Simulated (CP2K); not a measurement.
**C2H6Te (SMILES C[Te]C) at GFN2-xTB**

What is the vertical ionisation energy of C2H6Te at GFN2-xTB? 

The calculation is run with CP2K 2026.2.

4 further runs of the same task are left out: 1 that didn't finish, 3 set aside as unsound or not needed.

## 1. The molecule

C2H6Te: 9 atoms, total charge 0, spin state singlet. SMILES: `C[Te]C`. The coordinates come from a PBE0-D4/def2-TZVP relaxation.

Bond lengths: C1–Te2 2.136 Å, Te2–C3 2.136 Å, C1–H4 1.088 Å, C1–H5 1.089 Å, C1–H6 1.088 Å, C3–H7 1.088 Å, C3–H8 1.089 Å, C3–H9 1.088 Å. Some angles: C1–Te2–C3 94.5°, Te2–C1–H4 109.8°, Te2–C1–H5 107.3°, Te2–C1–H6 109.8°, Te2–C3–H7 109.8°, Te2–C3–H8 107.3°, Te2–C3–H9 109.8°, H4–C1–H5 109.5°, H4–C1–H6 110.7°, H5–C1–H6 109.5°.

## 2. A single-point energy at GFN2-xTB

Input file calc.inp:

```
&GLOBAL
    PROJECT_NAME calc
    RUN_TYPE ENERGY
    PRINT_LEVEL MEDIUM
&END GLOBAL

&FORCE_EVAL
    METHOD QUICKSTEP
    &DFT
        &QS
            METHOD XTB
            EPS_DEFAULT 1.0E-10
            &XTB
                GFN_TYPE TBLITE
                &TBLITE
                    METHOD GFN2
                &END TBLITE
                CHECK_ATOMIC_CHARGES F
            &END XTB
        &END QS
        &POISSON
            PERIODIC NONE
            POISSON_SOLVER ANALYTIC
        &END POISSON
        &SCF
            SCF_GUESS ATOMIC
            EPS_SCF 1.0E-06
            MAX_SCF 150
            ADDED_MOS 4
            &DIAGONALIZATION
                ALGORITHM STANDARD
            &END DIAGONALIZATION
            &MIXING
                METHOD DIRECT_P_MIXING
                ALPHA 0.4
            &END MIXING
        &END SCF
        &PRINT
            &MOMENTS
                PERIODIC F
                REFERENCE COM
                MAX_MOMENT 1
            &END MOMENTS
            &MO ON
                ENERGIES T
                OCCUPATION_NUMBERS T
                NDIGITS 6
                &EACH
                    QS_SCF 0
                &END EACH
                ADD_LAST NUMERIC
            &END MO
            &HIRSHFELD OFF
            &END HIRSHFELD
        &END PRINT
    &END DFT
    &SUBSYS
        &CELL
            ABC 19.1 19.6 19.4
            PERIODIC NONE
        &END CELL
        &COORD
            C     -0.777200     1.019100    -0.891200
            Te     1.243600     0.371500    -0.646000
            C      0.782100    -1.033900     0.895200
            H     -1.399600     0.180000    -1.196200
            H     -0.781500     1.778500    -1.672300
            H     -1.141900     1.451600     0.038500
            H      0.094100    -1.786500     0.514800
            H      1.716500    -1.510400     1.189400
            H      0.352600    -0.516200     1.750700
        &END COORD
        &TOPOLOGY
            &CENTER_COORDINATES
            &END CENTER_COORDINATES
        &END TOPOLOGY
    &END SUBSYS
&END FORCE_EVAL
```

Command:

```sh
$ OMP_NUM_THREADS=1 cp2k.psmp calc.inp > calc.out
```

What it wrote:

```text
CP2K| version string:                                       CP2K version 2026.2
[...]
 GLOBAL| Method name                                                        CP2K
[...]
 GLOBAL| Run type                                                         ENERGY
[...]
                             - Atoms:                                          9
[...]
                             - Spherical basis functions:                     23
[...]
 Number of electrons:                                                         20
[...]
  *** SCF run converged in    13 steps ***
[...]
  Fermi energy:                                                -0.21834566950301
[...]
 TB_DIPOLE| Moment [Debye]          0.04566887       0.01390547      -0.02377725
 TB_DIPOLE| Derivative [a.u.]       0.00000000       0.00000000       0.00000000
[...]
 ENERGY| Total FORCE_EVAL ( QS ) energy [hartree]            -10.396866322286957
[...]
```

Wall time 1.4 s (1 thread of Intel Xeon at 2.70GHz, shared host); peak memory 0.19 GiB.

## 3. The doublet cation at the same level

Input file molecule.inp:

```
&GLOBAL
 PROJECT_NAME molecule
 RUN_TYPE ENERGY
 PRINT_LEVEL MEDIUM
&END GLOBAL
&FORCE_EVAL
 METHOD Quickstep
 &DFT
  CHARGE 1
  MULTIPLICITY 2
  UKS T
  &QS
   METHOD XTB
   EPS_DEFAULT 1.0E-10
   &XTB
    GFN_TYPE TBLITE
    &TBLITE
     METHOD GFN2
    &END TBLITE
    CHECK_ATOMIC_CHARGES F
   &END XTB
  &END QS
  &POISSON
   PERIODIC NONE
   POISSON_SOLVER ANALYTIC
  &END POISSON
  &SCF
   SCF_GUESS ATOMIC
   EPS_SCF 1.0E-06
   MAX_SCF 150
   ADDED_MOS 4
   &DIAGONALIZATION
    ALGORITHM STANDARD
   &END DIAGONALIZATION
   &MIXING
    METHOD DIRECT_P_MIXING
    ALPHA 0.4
   &END MIXING
   &SMEAR ON
    METHOD FERMI_DIRAC
    ELECTRONIC_TEMPERATURE [K] 300
    FIXED_MAGNETIC_MOMENT 1.0
   &END SMEAR
  &END SCF
  &PRINT
   &MOMENTS
    PERIODIC F
    REFERENCE COM
    MAX_MOMENT 1
   &END MOMENTS
   &MO ON
    ENERGIES T
    OCCUPATION_NUMBERS T
    NDIGITS 6
    &EACH
     QS_SCF 0
    &END EACH
    ADD_LAST NUMERIC
   &END MO
   &HIRSHFELD OFF
   &END HIRSHFELD
  &END PRINT
 &END DFT
 &SUBSYS
  &CELL
   ABC 19.1 19.6 19.4
   PERIODIC NONE
  &END CELL
  &COORD
   C     -0.777200     1.019100    -0.891200
   Te     1.243600     0.371500    -0.646000
   C      0.782100    -1.033900     0.895200
   H     -1.399600     0.180000    -1.196200
   H     -0.781500     1.778500    -1.672300
   H     -1.141900     1.451600     0.038500
   H      0.094100    -1.786500     0.514800
   H      1.716500    -1.510400     1.189400
   H      0.352600    -0.516200     1.750700
  &END COORD
  &TOPOLOGY
   &CENTER_COORDINATES
   &END CENTER_COORDINATES
  &END TOPOLOGY
 &END SUBSYS
&END FORCE_EVAL
```

Command:

```sh
$ OMP_NUM_THREADS=1 cp2k.psmp molecule.inp > molecule.out
```

What it wrote:

```text
CP2K| version string:                                       CP2K version 2026.2
[...]
 GLOBAL| Method name                                                        CP2K
[...]
 GLOBAL| Run type                                                         ENERGY
[...]
                             - Atoms:                                          9
[...]
                             - Spherical basis functions:                     23
[...]
 Number of electrons:                                                         10
[...]
  *** SCF run converged in    27 steps ***
[...]
  Fermi energy:                                                -0.55159582840250
[...]
 TB_DIPOLE| Moment [Debye]         -4.17851188      -1.27541395       2.18145288
 TB_DIPOLE| Derivative [a.u.]       0.00000000       0.00000000       0.00000000
[...]
 ENERGY| Total FORCE_EVAL ( QS ) energy [hartree]             -9.927333479455392
[...]
```

Wall time 1.6 s (1 thread of Intel Xeon at 2.70GHz, shared host); peak memory 0.19 GiB.

## 4. Results

Level: GFN2-xTB.

```
                                                 quantity          value
                             singlet C2H6Te: total energy   -10.39687 Eh
singlet C2H6Te: dipole moment (from atomic charges alone)         0.05 D
                              singlet C2H6Te: HOMO energy       -9.46 eV
                              singlet C2H6Te: LUMO energy       -5.05 eV
                            singlet C2H6Te: HOMO–LUMO gap        4.41 eV
                        singlet C2H6Te: dispersion energy  -11.66 kJ/mol
                             doublet cation: total energy    -9.92733 Eh
       doublet cation: HOMO energy (highest over α and β)      -16.62 eV
        doublet cation: LUMO energy (lowest over α and β)      -16.09 eV
                        doublet cation: dispersion energy   -9.02 kJ/mol
       vertical ionisation energy (to the doublet cation)      12.777 eV
```

**Reading.** The vertical ionisation energy comes to 12.78 eV (295 kcal/mol). xTB total energies overstate such differences by several eV unless an empirical shift is taken off; none is applied here. The dipole (singlet C2H6Te) comes from point charges on the atoms alone, without atomic dipoles, so it is partial.
